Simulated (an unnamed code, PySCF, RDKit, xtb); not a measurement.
# GaBNH4F: which of the isomers drawn lies lowest?, part 2 of 2

Which of a sample of isomers of GaBNH4F is the most stable in the gas at 298.15 K, and what are its properties? The sample is small against all isomers, and the most stable one of this formula need not be in it. One structure proposed beforehand is put among the starts (marked given), to see whether the search confirms or beats it.

xtb, the unnamed code and PySCF; isolated molecules.

### 11 c221 at CCSD(T)/def2-SVP

File input.yaml:

```yaml
crystal:
  periodic: [false, false, false]
  atoms:
    - {symbol: B, position_ang: [0.956931, 0.003962, 0.605126]}
    - {symbol: F, position_ang: [2.252117, -0.610413, 0.007737]}
    - {symbol: Ga, position_ang: [1.405709, -1.864492, -1.356945]}
    - {symbol: "N", position_ang: [-0.098757, -0.762432, -0.261101]}
    - {symbol: H, position_ang: [-0.737349, -1.346817, 0.281015]}
    - {symbol: H, position_ang: [0.908816, -0.315994, 1.778483]}
    - {symbol: H, position_ang: [0.973677, 1.196704, 0.363346]}
    - {symbol: H, position_ang: [-0.680855, -0.155879, -0.841199]}
basis:
  gaussian:
    orbitals: def2-SVP
correlation:
  method: ccsd_t
  frozen_orbitals: {B: 1, Ga: 9, "N": 1, H: 0, F: 1}
```

Launch:

```sh
dft run input.yaml --threads 2 --pin off --max-ram 4350MiB --events-out events.jsonl --progress --plain --runs-dir runs
```

The log of the run (excerpt; [...] marks lines left out):

```text
Warning: RAYON_NUM_THREADS=2 ignored (pool sized by the plan → 2); use --threads N
Functional definition: HF
  name "HF"
[...]
939 factors; integrals over basis functions are off by at most 1.3e-3 eV
[...]
mean field -57248.70436173 eV, -2103.8510807282 hartree, gradient 7.3e-6 eV, S^2 0.000000; 0 other end points of the search recorded, 0 dependent functions left out
12 core orbitals not correlated: weight in the atoms' cores, before any rotation towards them, 1.000 or more for the frozen orbitals, at most 0.000 for the correlated occupied ones
reference -57248.70436173 eV, -2103.8510807282 hartree; 16, 16 occupied and 66, 66 virtual orbitals, 939 factors
second order -17.86980812 eV of doubles, -0.00000000 eV of singles
cycle   1  -17.82791012 eV  change    4.2e-2 eV  update   1.1e-1
[...]
cycle   9  -18.50291186 eV  change   -1.3e-5 eV  update   2.7e-5
perturbative correction -0.49663061 eV, -0.0182508383 hartree
Total energy: -57267.70390421 eV, -2104.5493010357 hartree
```

Run time: 5.7 s. Hardware: 2 threads of Arm Neoverse V1, shared host.

### 12 Putting it together

Energies in kcal/mol from c083; G adds the thermal terms to the CCSD(T)/def2-SVP + MP2/def2-TZVPP - MP2/def2-SVP energy. The columns left of the relaxed level are at the tight-binding geometries.

```
label                 SMILES     spin  GFN2-xTB  HF/STO-3G  r2SCAN-D4/def2-SVP  r2SCAN-D4/def2-SVP, relaxed  HF/def2-SVP  MP2/def2-SVP  CCSD(T)/def2-SVP + MP2/def2-TZVPP - MP2/def2-SVP     G  share at equilibrium     T1
 c083    [F][BH][NH][GaH2] ‡  singlet       0.0        0.0                 0.0                          0.0          0.0           0.0                                               0.0   0.0               100.0 %  0.014
c458a          B[NH][GaH][F]  singlet     -16.6       29.8                14.1                         13.7         12.8          11.5                                              10.4  10.7               < 0.1 %  0.014
 c221  [BH2]1[NH2][Ga][F]1 ‡  singlet     -36.5       41.2                 9.1                          7.8         14.2          11.4                                               8.1  12.1               < 0.1 %  0.012
```

‡ marks the bonded skeleton alone, with all bonds drawn single: no Lewis structure was assigned that passes a check against the bond lengths.

Lowest found: c083, `[F][BH][NH][GaH2]` ‡, a singlet of point group Cs. Bond lengths: B1–F2 1.340 Å, B1–N4 1.410 Å, Ga3–N4 1.849 Å, Ga3–H5 1.551 Å, Ga3–H6 1.556 Å, N4–H7 1.020 Å, B1–H8 1.209 Å. Angles: F2–B1–N4 119.9°, B1–N4–Ga3 125.5°, F2–B1–H8 118.3°, N4–B1–H8 121.9°, B1–N4–H7 115.6°, Ga3–N4–H7 118.9°, N4–Ga3–H5 116.3°, N4–Ga3–H6 115.5°, H5–Ga3–H6 128.1°.

```xyz
8

B    -0.4897   -1.3043    0.1050
F    -0.8031   -2.2777    0.9716
Ga    0.4899    1.3682   -0.4711
N     0.0099   -0.0748    0.5800
H     0.3208    1.1901   -2.0027
H     1.0151    2.6141    0.2993
H     0.1054    0.0001    1.5932
H    -0.6482   -1.5156   -1.0753
```

‡ marks the bonded skeleton alone, with all bonds drawn single: no Lewis structure was assigned that passes a check against the bond lengths.

### 13 Density, orbitals and dipole (PBE0/def2-TZVPD)

File input.yaml:

```yaml
basis:
  gaussian: {orbitals: def2-TZVPD}
crystal:
  periodic: [false, false, false]
  atoms:
    - {symbol: B, position_ang: [-0.489708, -1.304309, 0.104961]}
    - {symbol: F, position_ang: [-0.803112, -2.277706, 0.971614]}
    - {symbol: Ga, position_ang: [0.489854, 1.368226, -0.471085]}
    - {symbol: "N", position_ang: [0.009915, -0.074827, 0.580032]}
    - {symbol: H, position_ang: [0.320764, 1.190087, -2.002713]}
    - {symbol: H, position_ang: [1.015057, 2.614054, 0.299284]}
    - {symbol: H, position_ang: [0.105447, 0.000123, 1.593197]}
    - {symbol: H, position_ang: [-0.648229, -1.515646, -1.075281]}
hamiltonian: {xc: pbe0}
output: {forces: true, orbitals: {seedname: orbitals}}
```

Launch:

```sh
dft run input.yaml --threads 2 --pin off --max-ram 4350MiB --events-out events.jsonl --progress --plain --runs-dir runs
```

The log of the run (excerpt; [...] marks lines left out):

```text
Warning: RAYON_NUM_THREADS=2 ignored (pool sized by the plan → 2); use --threads N
Functional definition: PBE0
  name "PBE0"
[...]
1169 factors; their error is unknown
[...]
mean field -57318.99193073 eV, -2106.4341012463 hartree, gradient 2.9e-5 eV, S^2 0.000000; 0 other end points of the search recorded, 0 dependent functions left out
[...]
reference -57318.99197454 eV, -2106.4341028561 hartree; 28, 28 occupied and 176, 176 virtual orbitals, 1169 factors
Total energy: -57318.99197454 eV, -2106.4341028561 hartree
Atom 0 at    -0.489708    -1.304309     0.104961 Å, force     0.075666     0.207086    -0.047510 eV/Å
Atom 1 at    -0.803112    -2.277706     0.971614 Å, force     0.008348     0.036899    -0.086846 eV/Å
Atom 2 at     0.489854     1.368226    -0.471085 Å, force    -0.009791    -0.036609     0.064421 eV/Å
Atom 3 at     0.009915    -0.074827     0.580032 Å, force    -0.097320    -0.294129     0.221625 eV/Å
Atom 4 at     0.320764     1.190087    -2.002713 Å, force    -0.004897     0.000314    -0.076418 eV/Å
Atom 5 at     1.015057     2.614054     0.299284 Å, force     0.024800     0.061714     0.018824 eV/Å
Atom 6 at     0.105447     0.000123     1.593197 Å, force    -0.024730    -0.002610    -0.358693 eV/Å
Atom 7 at    -0.648229    -1.515646    -1.075281 Å, force     0.027924     0.027333     0.264596 eV/Å
Dipole moment:     0.155020     0.406309     0.004242 e Å
```

Wall time 6.3 s (2 threads of Arm Neoverse V1, shared host); peak memory 0.51 GiB.

### 14 Frequencies after a tight-binding relaxation (GFN2-xTB)

File start.xyz:

```xyz
8
c083
B     -0.489708    -1.304309     0.104961
F     -0.803112    -2.277706     0.971614
Ga     0.489854     1.368226    -0.471085
N      0.009915    -0.074827     0.580032
H      0.320764     1.190087    -2.002713
H      1.015057     2.614054     0.299284
H      0.105447     0.000123     1.593197
H     -0.648229    -1.515646    -1.075281
```

Launch:

```sh
xtb start.xyz --gfn 2 --ohess tight
```

The log of the run (excerpt; [...] marks lines left out):

```text
* xtb version 6.7.1
[...]
          :  # basis functions                  26          :
[...]
          :  # electrons                        22          :
[...]
          :  Hamiltonian                  GFN2-xTB          :
[...]
          :  net charge                          0          :
          :  unpaired electrons                  0          :
[...]
   *** convergence criteria satisfied after 12 iterations ***
[...]
   *** GEOMETRY OPTIMIZATION CONVERGED AFTER 10 ITERATIONS ***
[...]
   *** convergence criteria satisfied after 3 iterations ***
[...]
         ::                     SUMMARY                     ::
         :::::::::::::::::::::::::::::::::::::::::::::::::::::
         :: total energy             -12.192565913417 Eh    ::
         :: gradient norm              0.000224917319 Eh/a0 ::
         :: HOMO-LUMO gap              5.100145106567 eV    ::
         ::.................................................::
         :: SCC energy               -12.268623445539 Eh    ::
         :: -> isotropic ES            0.064606070941 Eh    ::
         :: -> anisotropic ES          0.003528129905 Eh    ::
         :: -> anisotropic XC         -0.001790880675 Eh    ::
         :: -> dispersion             -0.003538149643 Eh    ::
         :: repulsion energy           0.076057532122 Eh    ::
         :: add. restraining           0.000000000000 Eh    ::
         :: total charge              -0.000000000000 e     ::
         :::::::::::::::::::::::::::::::::::::::::::::::::::::
[...]
        11        2.0000           -0.4290210             -11.6743 (HOMO)
        12                         -0.2415942              -6.5741 (LUMO)
[...]
     #   Z          covCN         q      C6AA      α(0)
     1   5          2.523     0.400    17.005     7.143
     2   9          0.722    -0.296    12.285     4.139
     3  31          2.637     0.216   213.256    32.749
     4   7          2.506    -0.350    29.074     8.008
     5   1          0.904    -0.036     3.770     3.038
     6   1          0.903    -0.051     4.123     3.177
     7   1          0.861     0.202     1.094     1.638
     8   1          0.939    -0.085     5.061     3.517
[...]
          | TOTAL ENERGY              -12.192565913417 Eh   |
          | TOTAL ENTHALPY            -12.144017771374 Eh   |
          | TOTAL FREE ENERGY         -12.182144090319 Eh   |
          | GRADIENT NORM               0.000224844349 Eh/α |
[...]
```

### 15 Electronic excitations (TD-PBE0/def2-SVPD)

An in-house driver calls PySCF's response routines at TD-PBE0/def2-SVPD; it has no typed input.

The log of the run:

```text
coarse grid: 32904 points
cycle   1  E = -2105.9095427268  dE = -3.193e-01  |g| = 6.892e-01  |ddm| = 4.242e+00
cycle   2  E = -2105.8204789527  dE =  8.906e-02  |g| = 1.000e+00  |ddm| = 2.418e+00
cycle   3  E = -2105.9848896205  dE = -1.644e-01  |g| = 7.255e-02  |ddm| = 1.439e+00
cycle   4  E = -2105.9858616201  dE = -9.720e-04  |g| = 3.772e-02  |ddm| = 1.504e-01
cycle   5  E = -2105.9861034740  dE = -2.419e-04  |g| = 7.951e-03  |ddm| = 4.350e-02
cycle   6  E = -2105.9861136035  dE = -1.013e-05  |g| = 3.525e-03  |ddm| = 1.014e-02
cycle   7  E = -2105.9861157005  dE = -2.097e-06  |g| = 2.725e-04  |ddm| = 3.548e-03
final grid: 68584 points
cycle   8  E = -2105.9861306841  dE = -1.599e-08  |g| = 2.470e-04  |ddm| = 2.790e-03
cycle   9  E = -2105.9861306812  dE =  2.875e-09  |g| = 3.061e-04  |ddm| = 9.015e-04
cycle  10  E = -2105.9861306949  dE = -1.362e-08  |g| = 3.277e-05  |ddm| = 5.021e-04
cycle  11  E = -2105.9861306951  dE = -2.356e-10  |g| = 1.048e-05  |ddm| = 5.170e-05
converged SCF energy = -2105.9861306951

Static polarisability (au): isotropic 51.677, principal 38.715 52.289 64.025

Singlet excitations
state   eV       nm        f      main configurations
  1   5.9566    208.1   0.00019   H-1->L 1.00
  2   6.1977    200.0   0.13075   H->L 0.98
  3   6.8472    181.1   0.01968   H-2->L 0.74, H-3->L 0.25
  4   7.1684    173.0   0.00438   H-3->L 0.74, H-2->L 0.25
  5   7.6353    162.4   0.07456   H->L+1 0.92
  6   8.0901    153.3   0.00016   H->L+2 0.87
  7   8.1384    152.3   0.01446   H-1->L+1 0.78, H->L+3 0.10, H-1->L+4 0.08
  8   8.3243    148.9   0.09305   H->L+3 0.75, H-1->L+1 0.12

Triplet excitations (Tamm-Dancoff, eV): 5.4233 5.4533 6.3870
```

The roots found:

```
excited state  energy (eV)  strength
            1        5.957    0.0002
            2        6.198    0.1308
            3        6.847    0.0197
            4        7.168    0.0044
            5        7.635    0.0746
            6        8.090    0.0002
            7        8.138    0.0145
            8        8.324    0.0930
```

### 16 NMR shieldings (GIAO PBE0/pcSseg-1)

An in-house driver calls PySCF's response routines at GIAO PBE0/pcSseg-1; it has no typed input.

The log of the run:

```text
coarse grid: 32904 points
cycle   1  E = -2106.0237577056  dE = -3.414e-01  |g| = 1.084e+00  |ddm| = 2.567e+00
cycle   2  E = -2105.8979973500  dE =  1.258e-01  |g| = 1.398e+00  |ddm| = 1.234e+00
cycle   3  E = -2106.1357519900  dE = -2.378e-01  |g| = 1.359e-01  |ddm| = 8.237e-01
cycle   4  E = -2106.1388773561  dE = -3.125e-03  |g| = 6.985e-02  |ddm| = 1.190e-01
cycle   5  E = -2106.1396924912  dE = -8.151e-04  |g| = 1.198e-02  |ddm| = 4.051e-02
cycle   6  E = -2106.1397141967  dE = -2.171e-05  |g| = 4.564e-03  |ddm| = 8.965e-03
cycle   7  E = -2106.1397170426  dE = -2.846e-06  |g| = 5.325e-04  |ddm| = 2.597e-03
final grid: 68584 points
cycle   8  E = -2106.1397284904  dE = -1.726e-08  |g| = 5.519e-04  |ddm| = 7.876e-04
cycle   9  E = -2106.1397284309  dE =  5.949e-08  |g| = 8.235e-04  |ddm| = 7.533e-04
cycle  10  E = -2106.1397285441  dE = -1.132e-07  |g| = 8.075e-05  |ddm| = 4.556e-04
cycle  11  E = -2106.1397285455  dE = -1.342e-09  |g| = 1.915e-05  |ddm| = 6.140e-05
cycle  12  E = -2106.1397285455  dE = -6.048e-11  |g| = 1.758e-06  |ddm| = 1.157e-05
converged SCF energy = -2106.1397285455

GIAO shielding tensors (ppm)
atom      isotropic    diamagn.    paramagn.     s11        s22        s33       span
  0 B       69.482     193.328    -123.845     40.087     80.996     87.365     47.278
  1 F      260.000     468.000    -208.000    101.454    262.829    415.716    314.262
  2 Ga    1274.995    2638.777   -1363.783   1133.248   1343.421   1348.315    215.068
  3 N      120.413     326.567    -206.154      5.949    130.950    224.342    218.392
  4 H       25.878      27.933      -2.055     20.652     21.039     35.942     15.290
  5 H       25.876      27.522      -1.647     20.367     20.934     36.326     15.959
  6 H       26.271      31.750      -5.478     22.181     26.139     30.494      8.313
  7 H       26.748      29.759      -3.011     23.740     26.679     29.825      6.085
```

Isotropic shieldings (absolute, not shifts):

```
atoms  shielding (ppm)
   B1             69.5
   F2            260.0
  Ga3           1275.0
   N4            120.4
   H5            25.88
   H6            25.88
   H7            26.27
   H8            26.75
```

### 17 The cation at the same geometry (PBE0/def2-TZVPD)

File input.yaml:

```yaml
crystal:
  periodic: [false, false, false]
  atoms:
    - symbol: B
      position_ang: [-0.489708, -1.304309, 0.104961]
    - symbol: F
      position_ang: [-0.803112, -2.277706, 0.971614]
    - symbol: Ga
      position_ang: [0.489854, 1.368226, -0.471085]
    - symbol: "N"
      position_ang: [0.009915, -0.074827, 0.580032]
    - symbol: H
      position_ang: [0.320764, 1.190087, -2.002713]
    - symbol: H
      position_ang: [1.015057, 2.614054, 0.299284]
    - symbol: H
      position_ang: [0.105447, 0.000123, 1.593197]
    - symbol: H
      position_ang: [-0.648229, -1.515646, -1.075281]
basis:
  gaussian: {orbitals: def2-TZVPD}
total_charge: 1
magnetization: {spin_polarized: true, initial_magnetization: 1}
hamiltonian: {xc: {name: PBE0}}
```

Launch:

```sh
dft run input.yaml --threads 2 --pin off --max-ram 4350MiB --events-out events.jsonl --progress --plain --runs-dir runs
```

The log of the run:

```text
Warning: RAYON_NUM_THREADS=2 ignored (pool sized by the plan → 2); use --threads N
Functional definition: PBE0
  name "PBE0"
  parameter a = 0.25
  parameter kappa = 0.804
  parameter beta = 0.06672455060314922
  exchange = (1 - a)*pbe_x(kappa = kappa, mu = beta*pi^2/3) + a*exact_x
  correlation = pbe_c(beta = beta)
1169 factors; their error is unknown
mean field evaluation 1: about -57288.9837 eV, gradient 7.2e1 eV
mean field evaluation 2: about -57131.2748 eV, gradient 1.6e2 eV
mean field evaluation 4: about -57305.9294 eV, gradient 1.9e1 eV
mean field evaluation 8: about -57307.8554 eV, gradient 5.4e0 eV
mean field evaluation 16: about -57308.2201 eV, gradient 1.7e-3 eV
mean field evaluation 32: about -57308.2264 eV, gradient 1.7e-4 eV
mean field evaluation 64: about -57308.2125 eV, gradient 7.0e-1 eV
mean field -57308.22635990 eV, -2106.0384738154 hartree, gradient 1.2e-5 eV, S^2 0.757364; 7 other end points of the search recorded, 0 dependent functions left out
reference -57308.22639889 eV, -2106.0384752482 hartree; 28, 27 occupied and 176, 177 virtual orbitals, 1169 factors
Total energy: -57308.22639889 eV, -2106.0384752482 hartree
```

It took 40 s on 2 threads of Arm Neoverse V1, shared host; peak memory 0.93 GiB.

Difference from the parent: 10.77 eV.

### 18 The anion at the same geometry (PBE0/def2-TZVPD)

Changes to input.yaml since step 17:

```diff
@@ -9,3 +9,3 @@
       position_ang: [0.489854, 1.368226, -0.471085]
-    - symbol: "N"
+    - symbol: N
       position_ang: [0.009915, -0.074827, 0.580032]
@@ -20,5 +20,11 @@
 basis:
-  gaussian: {orbitals: def2-TZVPD}
-total_charge: 1
-magnetization: {spin_polarized: true, initial_magnetization: 1}
-hamiltonian: {xc: {name: PBE0}}
+  gaussian:
+    orbitals: def2-TZVPD
+total_charge: -1
+magnetization:
+  spin_polarized: true
+  initial_magnetization: 1
+hamiltonian:
+  xc: pbe0
+scf:
+  lower_state_search: "off"
```

Launch:

```sh
dft run input.yaml --threads 2 --pin off --max-ram 4350MiB --events-out events.jsonl --progress --plain --runs-dir runs
```

The log of the run (excerpt; [...] marks lines left out):

```text
Warning: RAYON_NUM_THREADS=2 ignored (pool sized by the plan → 2); use --threads N
Functional definition: PBE0
  name "PBE0"
[...]
1169 factors; their error is unknown
[...]
mean field -57318.85061261 eV, -2106.4289079009 hartree, gradient 5.0e-6 eV, S^2 0.754407; 0 other end points of the search recorded, 0 dependent functions left out
reference -57318.85065971 eV, -2106.4289096320 hartree; 29, 28 occupied and 175, 176 virtual orbitals, 1169 factors
Total energy: -57318.85065971 eV, -2106.4289096320 hartree
Checks for a lower state left out: stability, starts, cluster_reference, orbital_swaps, neighbouring_geometries, increment
```

Wall time 5.4 s (2 threads of Arm Neoverse V1, shared host); peak memory 0.59 GiB.

Parent less the species with the added electron: -0.14 eV. The extra electron isn't bound at this geometry, so the number measures the basis, not the molecule.

### 19 The triplet at the same geometry (PBE0/def2-TZVPD)

File input.yaml:

```yaml
crystal:
  periodic: [false, false, false]
  atoms:
    - {symbol: B, position_ang: [-0.489708, -1.304309, 0.104961]}
    - {symbol: F, position_ang: [-0.803112, -2.277706, 0.971614]}
    - {symbol: Ga, position_ang: [0.489854, 1.368226, -0.471085]}
    - {symbol: "N", position_ang: [0.009915, -0.074827, 0.580032]}
    - {symbol: H, position_ang: [0.320764, 1.190087, -2.002713]}
    - {symbol: H, position_ang: [1.015057, 2.614054, 0.299284]}
    - {symbol: H, position_ang: [0.105447, 0.000123, 1.593197]}
    - {symbol: H, position_ang: [-0.648229, -1.515646, -1.075281]}
basis:
  gaussian:
    orbitals: def2-TZVPD
total_charge: 0
magnetization:
  spin_polarized: true
  initial_magnetization: 2
hamiltonian:
  xc: {name: PBE0}
```

Launch:

```sh
dft run input.yaml --threads 2 --pin off --max-ram 4350MiB --events-out events.jsonl --progress --plain --runs-dir runs
```

The log of the run:

```text
Warning: RAYON_NUM_THREADS=2 ignored (pool sized by the plan → 2); use --threads N
Functional definition: PBE0
  name "PBE0"
  parameter a = 0.25
  parameter kappa = 0.804
  parameter beta = 0.06672455060314922
  exchange = (1 - a)*pbe_x(kappa = kappa, mu = beta*pi^2/3) + a*exact_x
  correlation = pbe_c(beta = beta)
1169 factors; their error is unknown
mean field evaluation 1: about -57296.3316 eV, gradient 5.6e1 eV
mean field evaluation 2: about -57165.5635 eV, gradient 1.5e2 eV
mean field evaluation 4: about -57309.2066 eV, gradient 2.5e1 eV
mean field evaluation 8: about -57312.3175 eV, gradient 1.0e1 eV
mean field evaluation 16: about -57313.5305 eV, gradient 2.1e-2 eV
mean field evaluation 32: about -57313.5303 eV, gradient 1.8e-2 eV
mean field -57313.53039815 eV, -2106.2333936259 hartree, gradient 2.6e-5 eV, S^2 2.007275; 4 other end points of the search recorded, 0 dependent functions left out
reference -57313.53044058 eV, -2106.2333951849 hartree; 29, 27 occupied and 175, 177 virtual orbitals, 1169 factors
Total energy: -57313.53044058 eV, -2106.2333951849 hartree
```

Run time: 28 s. Hardware: 2 threads of Arm Neoverse V1, shared host; peak memory 0.68 GiB.

It lies 5.46 eV above the singlet.

### 20 Summary of results

The summary covers parts 1 to 2.

| quantity | value |
| --- | --- |
| lowest structure found | [F][BH][NH][GaH2] ‡, singlet, Cs |
| next finalist | B[NH][GaH][F], singlet, 10.7 kcal/mol higher in G |
| share at equilibrium, among the finalists | 100.0 % |
| funnel | 15 starts, 9 minima at GFN2-xTB, 8 screening runs, 3 relaxed, 3 ranked |
| harmonic wavenumbers, lowest and highest (r2SCAN-D4/def2-SVP) | 113 and 3560 cm⁻¹ |
| rotational constants, same geometry | 1.238, 0.05463, 0.05232 cm⁻¹ |
| dipole moment (PBE0/def2-TZVPD) | 2.09 D |
| HOMO energy (PBE0/def2-TZVPD) | -8.64 eV |
| LUMO energy (PBE0/def2-TZVPD) | -1.46 eV |
| HOMO–LUMO gap (PBE0/def2-TZVPD) | 7.18 eV |
| lowest excitation (TD-PBE0/def2-SVPD) | 5.96 eV (f = 0.000) |
| strongest of the states computed, same level | 6.20 eV (f = 0.131) |
| lowest triplet excitation, same level, Tamm-Dancoff | 5.42 eV |
| vertical ionisation energy | 10.77 eV |
| vertical electron affinity | -0.14 eV (unbound: the value depends on the basis) |
| vertical triplet less singlet | +5.46 eV |

**Reading.** The search ends on `[F][BH][NH][GaH2]` ‡. Among the finalists first place is clear (10.7 kcal/mol); structures outside the list aren't covered. HF/STO-3G, r2SCAN-D4/def2-SVP, r2SCAN-D4/def2-SVP, relaxed, HF/def2-SVP and MP2/def2-SVP already put its bonding pattern lowest among the structures in one piece; GFN2-xTB favours the singlet [BH2]1[NH2][Ga][F]1 ‡. The search beats the structure proposed beforehand. Lowest found is not proven lowest: the search is finite, and each finalist counts with one conformer. Only 1 drawn pattern was tried, so whole families of isomers are missing, and the result ranks this sample alone. The lowest isomer need not be the one that is made and kept in a bottle, which depends on barriers.

‡ marks the bonded skeleton alone, with all bonds drawn single: no Lewis structure was assigned that passes a check against the bond lengths.
